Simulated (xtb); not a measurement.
# C3H8Be (BeMeEt) at GFN1-xTB

Aim: an optimisation with harmonic vibrations of C3H8Be (BeMeEt). 

The results are computed with xtb 6.7.1.

11 further runs of the same task are left out: 11 set aside as unsound or not needed.

## (1) The system as given

C3H8Be: 12 atoms, total charge 0, spin state singlet. As SMILES, `[CH3][Be][CH2]C`. The shape comes from GFN2-xTB, which is rough for such elements, and wasn't checked as a minimum. The run starts from this shape.

Bond lengths: Be1–C2 1.726 Å, Be1–C6 1.736 Å, C6–C7 1.541 Å, C2–H3 1.090 Å, C2–H4 1.091 Å, C2–H5 1.091 Å, C6–H8 1.096 Å, C6–H9 1.096 Å, C7–H10 1.091 Å, C7–H11 1.088 Å, C7–H12 1.088 Å. Some angles: C2–Be1–C6 179.3°, Be1–C6–C7 113.0°, Be1–C2–H3 114.3°, Be1–C2–H4 114.1°, Be1–C2–H5 114.0°, Be1–C6–H8 113.7°, Be1–C6–H9 113.5°, C7–C6–H8 106.3°, C7–C6–H9 106.3°, C6–C7–H10 111.0°.

## (2) An optimisation with harmonic vibrations at GFN1-xTB

Input file input.xyz:

```xyz
12
C3H8Be
Be    -0.28812    -0.39828     0.63313
C     -0.28115    -0.40309     2.35884
H     -0.70402     0.49402     2.81210
H      0.71232    -0.48902     2.80063
H     -0.84688    -1.22340     2.80203
C     -0.27835    -0.37950    -1.10299
C      0.55227     0.77830    -1.68875
H     -1.27589    -0.29756    -1.54890
H      0.11937    -1.29864    -1.54758
H      0.54021     0.75534    -2.77994
H      0.16024     1.74264    -1.37193
H      1.59000     0.71919    -1.36662
```

Command:

```sh
$ xtb input.xyz --gfn 1 -u 0 --ohess vtight | tee xtb.out
```

The log of the run:

```text
* xtb version 6.7.1
[...]
          :  # basis functions                  32          :
[...]
          :  # electrons                        22          :
[...]
          :  Hamiltonian                  GFN1-xTB          :
[...]
          :  net charge                          0          :
          :  unpaired electrons                  0          :
[...]
   *** convergence criteria satisfied after 9 iterations ***
[...]
   *** GEOMETRY OPTIMIZATION CONVERGED AFTER 19 ITERATIONS ***
[...]
   *** convergence criteria satisfied after 3 iterations ***
[...]
         ::                     SUMMARY                     ::
         :::::::::::::::::::::::::::::::::::::::::::::::::::::
         :: total energy             -11.382476569446 Eh    ::
         :: gradient norm              0.000016050707 Eh/a0 ::
         :: HOMO-LUMO gap              5.325949593379 eV    ::
         ::.................................................::
         :: SCC energy               -11.540907765594 Eh    ::
         :: -> electrostatic           0.008855094784 Eh    ::
         :: repulsion energy           0.161308942185 Eh    ::
         :: dispersion energy         -0.002877746037 Eh    ::
         :: halogen bond corr.         0.000000000000 Eh    ::
         :: add. restraining           0.000000000000 Eh    ::
         :: total charge              -0.000000000000 e     ::
         :::::::::::::::::::::::::::::::::::::::::::::::::::::
[...]
        11        2.0000           -0.4107012             -11.1757 (HOMO)
        12                         -0.2149761              -5.8498 (LUMO)
[...]
     #   Z sym  total        # sym  WBO       # sym  WBO       # sym  WBO
 ---------------------------------------------------------------------------
     1   4 Be   2.137 --     2 C    0.997     6 C    0.968
     2   6 C    3.908 --     1 Be   0.997     3 H    0.965     4 H    0.965
                             5 H    0.964
     3   1 H    1.002 --     2 C    0.965
     4   1 H    1.002 --     2 C    0.965
     5   1 H    1.002 --     2 C    0.964
     6   6 C    3.915 --     7 C    1.001     1 Be   0.968     8 H    0.961
                             9 H    0.961
     7   6 C    3.998 --     6 C    1.001    12 H    0.992    11 H    0.992
                            10 H    0.988
     8   1 H    1.009 --     6 C    0.961
     9   1 H    1.009 --     6 C    0.961
    10   1 H    1.010 --     7 C    0.988
[...]
 projected vibrational frequencies (cm⁻¹)
eigval :       -0.00    -0.00    -0.00    -0.00     0.00     0.00
eigval :        7.01    86.49   116.76   214.95   284.84   455.84
eigval :      533.31   614.26   631.82   930.54   938.62  1001.67
eigval :     1043.53  1245.10  1265.87  1357.17  1403.34  1480.53
eigval :     1487.88  1488.07  1496.73  1498.33  2977.30  2983.93
eigval :     3016.89  3017.27  3043.02  3043.79  3055.26  3070.27
 reduced masses (amu)
   1:  9.04   2:  7.27   3:  8.86   4:  9.24   5:  9.37   6:  9.30   7:  1.74   8:  7.85
[...]
         ::                  THERMODYNAMIC                  ::
         :::::::::::::::::::::::::::::::::::::::::::::::::::::
         :: total free energy         -11.313257616389 Eh   ::
         ::.................................................::
         :: total energy              -11.382476569446 Eh   ::
         :: zero point energy           0.099761834320 Eh   ::
         :: G(RRHO) w/o ZPVE           -0.030542881262 Eh   ::
         :: G(RRHO) contrib.            0.069218953058 Eh   ::
         :::::::::::::::::::::::::::::::::::::::::::::::::::::
[...]
          | TOTAL ENERGY              -11.382476569446 Eh   |
          | TOTAL ENTHALPY            -11.274582331228 Eh   |
          | TOTAL FREE ENERGY         -11.313257616389 Eh   |
          | GRADIENT NORM               0.000016050902 Eh/α |
[...]
```

Standard error:

```text
normal termination of xtb
```

It also wrote vibspectrum:

```text
$vibrational spectrum
#  mode     symmetry     wave number   IR intensity    selection rules
#                         cm**(-1)      (km*mol⁻¹)        IR
     1                      -0.00         0.00000          -
     2                      -0.00         0.00000          -
     3                      -0.00         0.00000          -
     4                      -0.00         0.00000          -
     5                       0.00         0.00000          -
     6                       0.00         0.00000          -
     7        a              7.01         0.00861         NO
     8        a             86.49         1.41950         YES
     9        a            116.76         3.36076         YES
    10        a            214.95         9.24903         YES
    11        a            284.84        48.49623         YES
    12        a            455.84         6.49529         YES
    13        a            533.31        23.00449         YES
    14        a            614.26       315.69408         YES
    15        a            631.82       449.02452         YES
    16        a            930.54       167.65383         YES
    17        a            938.62        16.84060         YES
    18        a           1001.67        27.85303         YES
    19        a           1043.53        43.19833         YES
    20        a           1245.10         9.54802         YES
    21        a           1265.87        30.69120         YES
    22        a           1357.17        56.90263         YES
    23        a           1403.34         2.46786         YES
    24        a           1480.53         7.67447         YES
    25        a           1487.88         3.12656         YES
    26        a           1488.07         3.02764         YES
    27        a           1496.73         6.82068         YES
    28        a           1498.33        11.26053         YES
    29        a           2977.30        15.92159         YES
    30        a           2983.93        23.26017         YES
    31        a           3016.89        35.51311         YES
    32        a           3017.27         6.15928         YES
    33        a           3043.02        15.80086         YES
    34        a           3043.79        15.87798         YES
    35        a           3055.26        23.42950         YES
    36        a           3070.27        31.76095         YES
$end
```

It also wrote xtbopt.xyz:

```text
12
 energy: -11.382476569446 gnorm: 0.000016050707 xtb: 6.7.1
Be          -0.26202154735314       -0.35727365047503        0.67895751769197
C           -0.30555853209184       -0.42254036186203        2.41289021247100
H           -0.74162837315593        0.46270138914135        2.87817996039845
H            0.67679779512117       -0.52375894824243        2.87662457750451
H           -0.88583800214166       -1.25756971559697        2.80851251971331
C           -0.24402822467460       -0.32743519609081       -1.07209540560820
C            0.57195603315160        0.78186484430908       -1.77125088965471
H           -1.25970907229692       -0.25569472324844       -1.47886147391721
H            0.12397552533018       -1.27548874264926       -1.48196930402402
H            0.49492691413531        0.68019445921728       -2.85749513097233
H            0.20467173938939        1.77127397998382       -1.49534774393071
H            1.62645574465632        0.72372666554846       -1.49812483967196
```

It took 0.66 s on 1 thread of Intel Xeon Platinum 8488C (Sapphire Rapids), shared host.

## (3) Results

Level: GFN1-xTB.

| quantity | value |
| --- | --- |
| total energy at the end | -11.38248 Eh |
| dipole moment | 0.33 D |
| HOMO energy | -11.18 eV |
| LUMO energy | -5.85 eV |
| HOMO–LUMO gap | 5.33 eV |
| dispersion energy | -7.56 kJ/mol |
| lowest harmonic wavenumber | 7 cm⁻¹ |
| highest harmonic wavenumber | 3070 cm⁻¹ |
| zero-point energy | 261.9 kJ/mol |

At the final geometry: Bond lengths: Be1–C2 1.736 Å, Be1–C6 1.751 Å, C6–C7 1.544 Å, C2–H3 1.091 Å, C2–H4 1.091 Å, C2–H5 1.091 Å, C6–H8 1.096 Å, C6–H9 1.096 Å, C7–H10 1.094 Å, C7–H11 1.091 Å, C7–H12 1.091 Å. Some angles: C2–Be1–C6 178.5°, Be1–C6–C7 118.1°, Be1–C2–H3 113.9°, Be1–C2–H4 113.9°, Be1–C2–H5 113.8°, Be1–C6–H8 111.3°, Be1–C6–H9 111.3°, C7–C6–H8 105.9°, C7–C6–H9 105.9°, C6–C7–H10 110.2°. All 30 modes are real, though the softest (7 cm⁻¹) is within numerical noise.
